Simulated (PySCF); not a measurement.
# C₂H₅GaS₂: core binding energies at several levels of theory

Aim: compute the core binding energies of C₂H₅GaS₂ (`C1C[S][GaH][S]1`) at several levels, and see how far they spread and what each costs.

Computed with PySCF 2.14.0, with density-fitted response routines of our own, on a single molecule in the gas phase. Atoms are numbered from 0 throughout.

**1. The starting structure**

10 atoms, charge 0, multiplicity 1; geometry from: GFN2-xTB. The atoms were then displaced at random by about 0.01 Å, so the start is not that level's minimum.

Bonds of the start (Å): C0–C1 1.54, C1–S2 1.84, S2–Ga3 2.28, Ga3–S4 2.27, S4–C0 1.82, C0–H5 1.09, C0–H6 1.09, C1–H7 1.08, C1–H8 1.12, Ga3–H9 1.54.

**2. Geometry optimisation at PBE0-D3(BJ)/def2-SVP**

Job settings and geometry (Å):

```
{"job": {"xc": "PBE0", "basis": "def2-SVP", "d3": "d3bj", "grid": 1, "shake": 0.01, "kind": "geom"}, "charge": 0, "multiplicity": 1}
C     -0.743740    -0.851990    -0.168930
C     -0.896210     0.682560    -0.243570
S      0.477920     1.507940    -1.151640
Ga     2.024450     0.170420    -0.145680
S      0.696640    -1.415380     0.783970
H     -0.710670    -1.253400    -1.176750
H     -1.621490    -1.239390     0.344300
H     -1.774260     0.953220    -0.804490
H     -0.955760     1.124050     0.779080
H      3.553550     0.301040    -0.090170
```

Run with:

```bash
$ OMP_NUM_THREADS=1 python probes_run.py task.json out
```

One launch serves the whole session: the jobs run in the order shown.

Standard output:

```text
step   0  E = -2799.35755275  max force = 0.025030
step   1  E = -2799.36111731  max force = 0.005813
step   2  E = -2799.36216067  max force = 0.002252
step   3  E = -2799.36225861  max force = 0.000562
step   4  E = -2799.36228748  max force = 0.000395
step   5  E = -2799.36230390  max force = 0.000557
step   6  E = -2799.36230950  max force = 0.000387
optimisation converged
```

It took 69 s on 1 thread of Arm Neoverse N1, shared host; peak memory 0.52 GiB.

The steps of the relaxation:

```tsv
step	energy from step 0 (eV)	largest force component (eV/Å)
0	0.0000	1.2871
1	-0.0970	0.2989
2	-0.1254	0.1158
3	-0.1281	0.0289
4	-0.1288	0.0203
5	-0.1293	0.0286
6	-0.1294	0.0199
```

Distances of close pairs at the start and the end, largest changes first:

```tsv
bond	before (Å)	after (Å)	change (Å)
S2–Ga3	2.279	2.200	-0.079
Ga3–S4	2.268	2.201	-0.067
C0–C1	1.544	1.516	-0.028
C1–H7	1.077	1.101	+0.025
C0–S4	1.817	1.838	+0.021
C0–H5	1.085	1.101	+0.016
C1–H8	1.115	1.101	-0.015
Ga3–H9	1.536	1.549	+0.013
```

The next job starts from the end point, and lists it.

```tsv
at the end point	value
point group (found at 0.08 Å tolerance)	C2
rotational constants (GHz, main isotopes)	2.563, 2.424, 1.290
dipole moment (D)	0.87
```

**3. X-ray photoelectron lines: SCAN, X2C**

Job settings and geometry (Å):

```
{"job": {"kind": "xps"}, "charge": 0, "multiplicity": 1}
C     -0.775616    -0.754595    -0.480442
C     -0.875778     0.644211     0.095155
S      0.538329     1.736506    -0.335082
Ga     2.027694     0.125257    -0.173632
S      0.750642    -1.658286     0.000492
H     -0.831758    -0.723972    -1.579898
H     -1.617835    -1.363215    -0.115792
H     -1.774775     1.140918    -0.302572
H     -0.965027     0.606837     1.191746
H      3.573575     0.226140    -0.174992
```

Level: delta-SCF UKS SCAN, pcX-2 on the ionised atom, pcseg-1 elsewhere, spin-free X2C.

Standard output:

```text
ground state, core basis on atom 0 (C), 147 functions
  cycle   1  E = -2817.27076920  |g| = 3.91e-01
  cycle   2  E = -2817.18483025  |g| = 6.26e-01
  cycle   3  E = -2817.31685845  |g| = 8.72e-02
  cycle   4  E = -2817.31995199  |g| = 2.69e-02
  cycle   5  E = -2817.32016951  |g| = 1.25e-02
  cycle   6  E = -2817.32021076  |g| = 3.66e-03
  cycle   7  E = -2817.32021549  |g| = 1.10e-03
  cycle   8  E = -2817.32021711  |g| = 2.11e-04
  E(ground) = -2817.60950657 Eh
hole in C 1s of atom 0
  cycle   1  E = -2806.02135777  |g| = 1.51e+00
  cycle   2  E = -2804.33902014  |g| = 2.32e+00
  cycle   3  E = -2806.42683181  |g| = 5.25e-01
  cycle   4  E = -2806.47465041  |g| = 4.23e-01
  cycle   5  E = -2806.59686524  |g| = 1.14e-01
  cycle   6  E = -2806.60353085  |g| = 4.31e-02
  cycle   7  E = -2806.60481882  |g| = 1.33e-02
  cycle   8  E = -2806.60493171  |g| = 5.29e-03
  cycle   9  E = -2806.60495671  |g| = 2.52e-03
  cycle  10  E = -2806.60496587  |g| = 1.64e-03
  cycle  11  E = -2806.60496896  |g| = 6.15e-04
  cycle  12  E = -2806.60496599  |g| = 2.18e-04
  E(ion) = -2806.89521018 Eh   <S^2> = 0.7784   hole on atom = 1.000   binding energy = 291.551 eV
ground state, core basis on atom 2 (S), 158 functions
  cycle   1  E = -2817.46645212  |g| = 4.05e-01
  cycle   2  E = -2817.46603849  |g| = 5.11e-02
  cycle   3  E = -2817.46422308  |g| = 9.22e-02
  cycle   4  E = -2817.46686018  |g| = 6.57e-03
  cycle   5  E = -2817.46685354  |g| = 4.51e-03
  cycle   6  E = -2817.46686747  |g| = 4.60e-04
  E(ground) = -2817.74186885 Eh
hole in S 1s of atom 2
  cycle   1  E = -2725.23031956  |g| = 5.08e+00
  cycle   2  E = -2723.68533413  |g| = 2.62e+00
  cycle   3  E = -2715.10356594  |g| = 3.08e+00
  cycle   4  E = -2726.40952446  |g| = 3.05e-01
  cycle   5  E = -2726.33897475  |g| = 4.41e-01
  cycle   6  E = -2726.46390997  |g| = 6.38e-02
  cycle   7  E = -2726.46619759  |g| = 2.97e-02
  cycle   8  E = -2726.46665941  |g| = 1.21e-02
  cycle   9  E = -2726.46674838  |g| = 2.48e-03
  cycle  10  E = -2726.46675060  |g| = 6.87e-04
  cycle  11  E = -2726.46675166  |g| = 2.13e-04
  E(ion) = -2726.73379787 Eh   <S^2> = 0.7516   hole on atom = 1.000   binding energy = 2476.456 eV
hole in S 2p of atom 2
  cycle   1  E = -2810.78392791  |g| = 1.53e+00
  cycle   2  E = -2808.94561831  |g| = 1.88e+00
  cycle   3  E = -2810.41795739  |g| = 1.08e+00
  cycle   4  E = -2811.22085596  |g| = 1.91e-01
  cycle   5  E = -2811.23401923  |g| = 1.33e-01
  cycle   6  E = -2811.24320219  |g| = 5.08e-02
  cycle   7  E = -2811.24468631  |g| = 1.93e-02
  cycle   8  E = -2811.24493441  |g| = 3.47e-03
  cycle   9  E = -2811.24494055  |g| = 1.94e-03
  cycle  10  E = -2811.24494324  |g| = 1.05e-03
  cycle  11  E = -2811.24494479  |g| = 3.28e-04
  E(ion) = -2811.52614953 Eh   <S^2> = 0.7559   hole on atom = 1.001   binding energy = 169.138 eV
  2p3/2 = 168.600 eV   2p1/2 = 169.837 eV
```

Run time: 26 s. Hardware: 1 thread of Arm Neoverse N1, shared host; peak memory 0.5 GiB.

The holes in one table. −ε is the ground-state orbital energy:

```tsv
hole	stands for	environment	ΔSCF (eV; 2p as the shell's mean)	−ε (eV)	⟨S²⟩
C1s on C0	C0, C1	sp3 CH2 bonded to S	291.55	275.1	0.778
S1s on S2	S2, S4	sulfur bonded to C, Ga, in a 5-membered ring	2476.46	2414.9	0.752
S2p on S2	S2, S4	sulfur bonded to C, Ga, in a 5-membered ring	169.01	158.0	0.756
```

Each hole run stands for the others of its class of like atoms.

With the spin-orbit splitting: S2 2p3/2 168.60, 2p1/2 169.84 eV. The table gives each 2p level as the mean over the whole 2p shell (two parts 2p3/2, one part 2p1/2), which differs a little from the single hole in the log.

**4. Core-electron binding energies: B3LYP, X2C**

Settings changed since step 3:

```diff
@@ -1,2 +1,2 @@
-{"job": {"kind": "xps"}, "charge": 0, "multiplicity": 1}
+{"job": {"kind": "xps", "xc": "B3LYP"}, "charge": 0, "multiplicity": 1}
 C     -0.775616    -0.754595    -0.480442
```

With the program's defaults for keys left out, this is: delta-SCF UKS B3LYP, pcX-2 on the ionised atom, pcseg-1 elsewhere, spin-free X2C.

Standard output:

```text
ground state, core basis on atom 0 (C), 147 functions
  cycle   1  E = -2817.44312319  |g| = 3.37e-01
  cycle   2  E = -2817.41160696  |g| = 4.49e-01
  cycle   3  E = -2817.48320093  |g| = 4.61e-02
  cycle   4  E = -2817.48394098  |g| = 1.75e-02
  cycle   5  E = -2817.48402550  |g| = 9.18e-03
  cycle   6  E = -2817.48404859  |g| = 1.05e-03
  cycle   7  E = -2817.48404830  |g| = 3.77e-04
  E(ground) = -2817.48761257 Eh
hole in C 1s of atom 0
  cycle   1  E = -2806.19534332  |g| = 1.52e+00
  cycle   2  E = -2805.16271579  |g| = 2.06e+00
  cycle   3  E = -2806.70749359  |g| = 3.51e-01
  cycle   4  E = -2806.75340591  |g| = 1.68e-01
  cycle   5  E = -2806.76907493  |g| = 5.23e-02
  cycle   6  E = -2806.77047420  |g| = 7.95e-03
  cycle   7  E = -2806.77052014  |g| = 2.22e-03
  cycle   8  E = -2806.77052237  |g| = 1.34e-03
  cycle   9  E = -2806.77052519  |g| = 5.84e-04
  cycle  10  E = -2806.77052643  |g| = 2.46e-04
  E(ion) = -2806.77401543 Eh   <S^2> = 0.7630   hole on atom = 1.000   binding energy = 291.532 eV
ground state, core basis on atom 2 (S), 158 functions
  cycle   1  E = -2817.61864792  |g| = 2.23e-01
  cycle   2  E = -2817.61871953  |g| = 4.03e-02
  cycle   3  E = -2817.61866660  |g| = 3.22e-02
  cycle   4  E = -2817.61888446  |g| = 8.25e-03
  cycle   5  E = -2817.61890455  |g| = 1.56e-03
  cycle   6  E = -2817.61890797  |g| = 2.07e-04
  E(ground) = -2817.62225823 Eh
hole in S 1s of atom 2
  cycle   1  E = -2725.46562218  |g| = 5.14e+00
  cycle   2  E = -2724.38919282  |g| = 2.60e+00
  cycle   3  E = -2718.25899181  |g| = 2.98e+00
  cycle   4  E = -2726.65191698  |g| = 2.42e-01
  cycle   5  E = -2726.63197769  |g| = 3.07e-01
  cycle   6  E = -2726.68894151  |g| = 2.98e-02
  cycle   7  E = -2726.68959812  |g| = 6.34e-03
  cycle   8  E = -2726.68961531  |g| = 3.75e-03
  cycle   9  E = -2726.68962298  |g| = 1.03e-03
  cycle  10  E = -2726.68962526  |g| = 2.36e-04
  E(ion) = -2726.69301291 Eh   <S^2> = 0.7516   hole on atom = 1.000   binding energy = 2474.311 eV
hole in S 2p of atom 2
  cycle   1  E = -2810.96646485  |g| = 1.52e+00
  cycle   2  E = -2810.47334359  |g| = 1.51e+00
  cycle   3  E = -2811.27066342  |g| = 4.41e-01
  cycle   4  E = -2811.39409725  |g| = 1.66e-01
  cycle   5  E = -2811.41086907  |g| = 7.00e-02
  cycle   6  E = -2811.41394807  |g| = 1.04e-02
  cycle   7  E = -2811.41400361  |g| = 4.45e-03
  cycle   8  E = -2811.41401409  |g| = 1.24e-03
  cycle   9  E = -2811.41401381  |g| = 5.16e-04
  cycle  10  E = -2811.41401545  |g| = 1.66e-04
  E(ion) = -2811.41737380 Eh   <S^2> = 0.7532   hole on atom = 1.001   binding energy = 168.844 eV
  2p3/2 = 168.346 eV   2p1/2 = 169.571 eV
```

It took 41 s on 1 thread of Arm Neoverse N1, shared host; peak memory 0.61 GiB.

Binding energies by hole, beside the orbital energy of the ground state; the difference holds orbital relaxation and, for a density functional, its self-interaction error:

```tsv
hole	stands for	environment	ΔSCF (eV; 2p as the shell's mean)	−ε (eV)	⟨S²⟩
C1s on C0	C0, C1	sp3 CH2 bonded to S	291.53	278.3	0.763
S1s on S2	S2, S4	sulfur bonded to C, Ga, in a 5-membered ring	2474.31	2425.0	0.752
S2p on S2	S2, S4	sulfur bonded to C, Ga, in a 5-membered ring	168.75	160.2	0.753
```

Each hole run stands for the others of its class of like atoms.

With the spin-orbit splitting: S2 2p3/2 168.35, 2p1/2 169.57 eV. The table gives each 2p level as the mean over the whole 2p shell (two parts 2p3/2, one part 2p1/2), which differs a little from the single hole in the log.

**5. Core-electron binding energies: PBE0, X2C**

Settings changed since step 4:

```diff
@@ -1,2 +1,2 @@
-{"job": {"kind": "xps", "xc": "B3LYP"}, "charge": 0, "multiplicity": 1}
+{"job": {"kind": "xps", "xc": "PBE0"}, "charge": 0, "multiplicity": 1}
 C     -0.775616    -0.754595    -0.480442
```

Method: delta-SCF UKS PBE0, pcX-2 on the ionised atom, pcseg-1 elsewhere, spin-free X2C.

Standard output:

```text
ground state, core basis on atom 0 (C), 147 functions
  cycle   1  E = -2816.73048440  |g| = 3.07e-01
  cycle   2  E = -2816.71784752  |g| = 3.64e-01
  cycle   3  E = -2816.76493828  |g| = 3.41e-02
  cycle   4  E = -2816.76532402  |g| = 1.21e-02
  cycle   5  E = -2816.76536464  |g| = 5.06e-03
  cycle   6  E = -2816.76537450  |g| = 9.54e-04
  cycle   7  E = -2816.76537276  |g| = 3.46e-04
  E(ground) = -2816.76858252 Eh
hole in C 1s of atom 0
  cycle   1  E = -2805.49499124  |g| = 1.52e+00
  cycle   2  E = -2804.67857421  |g| = 1.91e+00
  cycle   3  E = -2806.01154427  |g| = 3.37e-01
  cycle   4  E = -2806.05788749  |g| = 1.36e-01
  cycle   5  E = -2806.06790284  |g| = 4.27e-02
  cycle   6  E = -2806.06882286  |g| = 6.99e-03
  cycle   7  E = -2806.06885819  |g| = 2.21e-03
  cycle   8  E = -2806.06886484  |g| = 1.13e-03
  cycle   9  E = -2806.06886688  |g| = 5.23e-04
  cycle  10  E = -2806.06886782  |g| = 1.75e-04
  E(ion) = -2806.07202145 Eh   <S^2> = 0.7675   hole on atom = 1.000   binding energy = 291.068 eV
ground state, core basis on atom 2 (S), 158 functions
  cycle   1  E = -2816.90002215  |g| = 2.77e-01
  cycle   2  E = -2816.90006694  |g| = 3.53e-02
  cycle   3  E = -2816.89998784  |g| = 3.32e-02
  cycle   4  E = -2816.90024726  |g| = 6.24e-03
  cycle   5  E = -2816.90025926  |g| = 1.32e-03
  cycle   6  E = -2816.90025911  |g| = 2.01e-04
  E(ground) = -2816.90340839 Eh
hole in S 1s of atom 2
  cycle   1  E = -2724.76864902  |g| = 5.14e+00
  cycle   2  E = -2724.88514698  |g| = 2.20e+00
  cycle   3  E = -2725.18235058  |g| = 1.15e+00
  cycle   4  E = -2725.93393045  |g| = 2.93e-01
  cycle   5  E = -2725.98617135  |g| = 9.48e-02
  cycle   6  E = -2725.99162569  |g| = 3.30e-02
  cycle   7  E = -2725.99234381  |g| = 8.87e-03
  cycle   8  E = -2725.99238639  |g| = 1.10e-03
  cycle   9  E = -2725.99238552  |g| = 5.29e-04
  cycle  10  E = -2725.99238529  |g| = 2.04e-04
  E(ion) = -2725.99555182 Eh   <S^2> = 0.7517   hole on atom = 1.000   binding energy = 2473.729 eV
hole in S 2p of atom 2
  cycle   1  E = -2810.25382405  |g| = 1.52e+00
  cycle   2  E = -2810.09790020  |g| = 1.28e+00
  cycle   3  E = -2810.63539228  |g| = 3.00e-01
  cycle   4  E = -2810.68798262  |g| = 1.32e-01
  cycle   5  E = -2810.69961128  |g| = 4.18e-02
  cycle   6  E = -2810.70072893  |g| = 4.62e-03
  cycle   7  E = -2810.70074178  |g| = 2.33e-03
  cycle   8  E = -2810.70074421  |g| = 7.45e-04
  cycle   9  E = -2810.70074467  |g| = 3.27e-04
  E(ion) = -2810.70387977 Eh   <S^2> = 0.7538   hole on atom = 1.001   binding energy = 168.698 eV
  2p3/2 = 168.204 eV   2p1/2 = 169.425 eV
```

Run time: 39 s. Hardware: 1 thread of Arm Neoverse N1, shared host; peak memory 0.66 GiB.

The holes in one table. −ε is the ground-state orbital energy:

```tsv
hole	stands for	environment	ΔSCF (eV; 2p as the shell's mean)	−ε (eV)	⟨S²⟩
C1s on C0	C0, C1	sp3 CH2 bonded to S	291.07	279.7	0.767
S1s on S2	S2, S4	sulfur bonded to C, Ga, in a 5-membered ring	2473.73	2429.7	0.752
S2p on S2	S2, S4	sulfur bonded to C, Ga, in a 5-membered ring	168.61	161.4	0.754
```

Each hole run stands for the others of its class of like atoms.

With the spin-orbit splitting: S2 2p3/2 168.20, 2p1/2 169.43 eV. The table gives each 2p level as the mean over the whole 2p shell (two parts 2p3/2, one part 2p1/2), which differs a little from the single hole in the log.

**6. X-ray photoelectron lines: PBE, X2C**

Settings changed since step 5:

```diff
@@ -1,2 +1,2 @@
-{"job": {"kind": "xps", "xc": "PBE0"}, "charge": 0, "multiplicity": 1}
+{"job": {"kind": "xps", "xc": "PBE"}, "charge": 0, "multiplicity": 1}
 C     -0.775616    -0.754595    -0.480442
```

With the program's defaults for keys left out, this is: delta-SCF UKS PBE, pcX-2 on the ionised atom, pcseg-1 elsewhere, spin-free X2C.

Standard output:

```text
ground state, core basis on atom 0 (C), 147 functions
  cycle   1  E = -2816.61013130  |g| = 4.11e-01
  cycle   2  E = -2816.46327960  |g| = 7.58e-01
  cycle   3  E = -2816.66194460  |g| = 1.01e-01
  cycle   4  E = -2816.66618580  |g| = 3.04e-02
  cycle   5  E = -2816.66643461  |g| = 1.59e-02
  cycle   6  E = -2816.66651348  |g| = 3.35e-03
  cycle   7  E = -2816.66651457  |g| = 9.99e-04
  cycle   8  E = -2816.66651695  |g| = 1.18e-04
  E(ground) = -2816.67086187 Eh
hole in C 1s of atom 0
  cycle   1  E = -2805.40975597  |g| = 1.53e+00
  cycle   2  E = -2802.90502790  |g| = 2.67e+00
  cycle   3  E = -2805.65283723  |g| = 6.72e-01
  cycle   4  E = -2805.67586634  |g| = 6.35e-01
  cycle   5  E = -2805.97244697  |g| = 1.32e-01
  cycle   6  E = -2805.97713225  |g| = 1.01e-01
  cycle   7  E = -2805.98451427  |g| = 2.16e-02
  cycle   8  E = -2805.98475850  |g| = 4.28e-03
  cycle   9  E = -2805.98476571  |g| = 1.43e-03
  cycle  10  E = -2805.98476970  |g| = 5.84e-04
  cycle  11  E = -2805.98476897  |g| = 1.25e-04
  E(ion) = -2805.98903908 Eh   <S^2> = 0.7636   hole on atom = 1.000   binding energy = 290.667 eV
ground state, core basis on atom 2 (S), 158 functions
  cycle   1  E = -2816.80261610  |g| = 3.54e-01
  cycle   2  E = -2816.80253675  |g| = 5.23e-02
  cycle   3  E = -2816.80190215  |g| = 6.33e-02
  cycle   4  E = -2816.80284026  |g| = 1.72e-02
  cycle   5  E = -2816.80293963  |g| = 4.71e-03
  cycle   6  E = -2816.80294568  |g| = 8.28e-04
  cycle   7  E = -2816.80294571  |g| = 2.13e-04
  E(ground) = -2816.80717656 Eh
hole in S 1s of atom 2
  cycle   1  E = -2724.71140612  |g| = 5.18e+00
  cycle   2  E = -2722.75807162  |g| = 2.92e+00
  cycle   3  E = -2713.61771645  |g| = 3.23e+00
  cycle   4  E = -2725.89054844  |g| = 2.80e-01
  cycle   5  E = -2725.78981520  |g| = 4.80e-01
  cycle   6  E = -2725.94021766  |g| = 7.13e-02
  cycle   7  E = -2725.94364682  |g| = 2.71e-02
  cycle   8  E = -2725.94404140  |g| = 1.13e-02
  cycle   9  E = -2725.94411951  |g| = 3.17e-03
  cycle  10  E = -2725.94412383  |g| = 7.36e-04
  cycle  11  E = -2725.94412392  |g| = 1.26e-04
  E(ion) = -2725.94838927 Eh   <S^2> = 0.7513   hole on atom = 1.000   binding energy = 2472.394 eV
hole in S 2p of atom 2
  cycle   1  E = -2810.16644155  |g| = 1.53e+00
  cycle   2  E = -2808.02919814  |g| = 2.05e+00
  cycle   3  E = -2809.71394961  |g| = 1.13e+00
  cycle   4  E = -2810.59840793  |g| = 1.56e-01
  cycle   5  E = -2810.59817430  |g| = 1.69e-01
  cycle   6  E = -2810.61516722  |g| = 4.21e-02
  cycle   7  E = -2810.61623600  |g| = 1.47e-02
  cycle   8  E = -2810.61638121  |g| = 2.39e-03
  cycle   9  E = -2810.61638533  |g| = 8.61e-04
  cycle  10  E = -2810.61638514  |g| = 2.12e-04
  E(ion) = -2810.62060847 Eh   <S^2> = 0.7521   hole on atom = 1.001   binding energy = 168.345 eV
  2p3/2 = 167.827 eV   2p1/2 = 169.062 eV
```

Wall time 17 s (1 thread of Arm Neoverse N1, shared host); peak memory 0.5 GiB.

Binding energies by hole, beside the orbital energy of the ground state; the difference holds orbital relaxation and, for a density functional, its self-interaction error:

```tsv
hole	stands for	environment	ΔSCF (eV; 2p as the shell's mean)	−ε (eV)	⟨S²⟩
C1s on C0	C0, C1	sp3 CH2 bonded to S	290.67	270.4	0.764
S1s on S2	S2, S4	sulfur bonded to C, Ga, in a 5-membered ring	2472.39	2402.9	0.751
S2p on S2	S2, S4	sulfur bonded to C, Ga, in a 5-membered ring	168.24	154.7	0.752
```

Each hole run stands for the others of its class of like atoms.

With the spin-orbit splitting: S2 2p3/2 167.83, 2p1/2 169.06 eV. The table gives each 2p level as the mean over the whole 2p shell (two parts 2p3/2, one part 2p1/2), which differs a little from the single hole in the log.

**7. Core holes by ΔSCF: HF, X2C**

Settings changed since step 6:

```diff
@@ -1,2 +1,2 @@
-{"job": {"kind": "xps", "xc": "PBE"}, "charge": 0, "multiplicity": 1}
+{"job": {"kind": "xps", "xc": "HF"}, "charge": 0, "multiplicity": 1}
 C     -0.775616    -0.754595    -0.480442
```

With the program's defaults for keys left out, this is: delta-SCF UKS HF, pcX-2 on the ionised atom, pcseg-1 elsewhere, spin-free X2C.

Standard output:

```text
ground state, core basis on atom 0 (C), 147 functions
  cycle   1  E = -2813.73312440  |g| = 4.65e-01
  cycle   2  E = -2813.80081489  |g| = 2.59e-01
  cycle   3  E = -2813.81895561  |g| = 5.24e-02
  cycle   4  E = -2813.82047682  |g| = 1.39e-02
  cycle   5  E = -2813.82057116  |g| = 3.82e-03
  cycle   6  E = -2813.82058304  |g| = 1.17e-03
  cycle   7  E = -2813.82058423  |g| = 2.63e-04
  E(ground) = -2813.82058423 Eh
hole in C 1s of atom 0
  cycle   1  E = -2802.53719224  |g| = 1.50e+00
  cycle   2  E = -2802.81669545  |g| = 9.09e-01
  cycle   3  E = -2803.10383973  |g| = 1.35e-01
  cycle   4  E = -2803.11261152  |g| = 2.78e-02
  cycle   5  E = -2803.11349165  |g| = 1.72e-02
  cycle   6  E = -2803.11407220  |g| = 1.08e-02
  cycle   7  E = -2803.11443175  |g| = 4.78e-03
  cycle   8  E = -2803.11451159  |g| = 1.87e-03
  cycle   9  E = -2803.11452267  |g| = 9.26e-04
  cycle  10  E = -2803.11452554  |g| = 4.62e-04
  E(ion) = -2803.11452554 Eh   <S^2> = 0.8073   hole on atom = 1.000   binding energy = 291.327 eV
ground state, core basis on atom 2 (S), 158 functions
  cycle   1  E = -2813.95391446  |g| = 9.94e-02
  cycle   2  E = -2813.95416373  |g| = 1.07e-02
  cycle   3  E = -2813.95418255  |g| = 4.16e-03
  cycle   4  E = -2813.95418723  |g| = 1.09e-03
  cycle   5  E = -2813.95418786  |g| = 3.83e-04
  E(ground) = -2813.95418786 Eh
hole in S 1s of atom 2
  cycle   1  E = -2721.72000688  |g| = 5.05e+00
  cycle   2  E = -2722.74935929  |g| = 1.17e+00
  cycle   3  E = -2722.90985120  |g| = 1.47e-01
  cycle   4  E = -2722.91691582  |g| = 3.09e-02
  cycle   5  E = -2722.91737354  |g| = 6.39e-03
  cycle   6  E = -2722.91740981  |g| = 2.88e-03
  cycle   7  E = -2722.91742092  |g| = 1.38e-03
  cycle   8  E = -2722.91742536  |g| = 7.21e-04
  cycle   9  E = -2722.91742677  |g| = 3.39e-04
  E(ion) = -2722.91742677 Eh   <S^2> = 0.7542   hole on atom = 1.000   binding energy = 2477.236 eV
hole in S 2p of atom 2
  cycle   1  E = -2807.32726139  |g| = 1.50e+00
  cycle   2  E = -2807.69072109  |g| = 5.80e-01
  cycle   3  E = -2807.76520889  |g| = 3.78e-02
  cycle   4  E = -2807.76610870  |g| = 1.54e-02
  cycle   5  E = -2807.76627779  |g| = 5.21e-03
  cycle   6  E = -2807.76631084  |g| = 2.25e-03
  cycle   7  E = -2807.76631837  |g| = 8.85e-04
  cycle   8  E = -2807.76631983  |g| = 4.45e-04
  E(ion) = -2807.76631983 Eh   <S^2> = 0.7587   hole on atom = 1.001   binding energy = 168.380 eV
  2p3/2 = 168.000 eV   2p1/2 = 169.185 eV
```

Wall time 25 s (1 thread of Arm Neoverse N1, shared host); peak memory 0.55 GiB.

Binding energies by hole, beside the orbital energy of the ground state; the difference holds orbital relaxation and, for a density functional, its self-interaction error:

```tsv
hole	stands for	environment	ΔSCF (eV; 2p as the shell's mean)	−ε (eV)	⟨S²⟩
C1s on C0	C0, C1	sp3 CH2 bonded to S	291.33	307.0	0.807
S1s on S2	S2, S4	sulfur bonded to C, Ga, in a 5-membered ring	2477.24	2509.8	0.754
S2p on S2	S2, S4	sulfur bonded to C, Ga, in a 5-membered ring	168.39	180.3	0.759
```

Each hole run stands for the others of its class of like atoms.

With the spin-orbit splitting: S2 2p3/2 168.00, 2p1/2 169.18 eV. The table gives each 2p level as the mean over the whole 2p shell (two parts 2p3/2, one part 2p1/2), which differs a little from the single hole in the log.

(Part 1 of 2 ends here.)
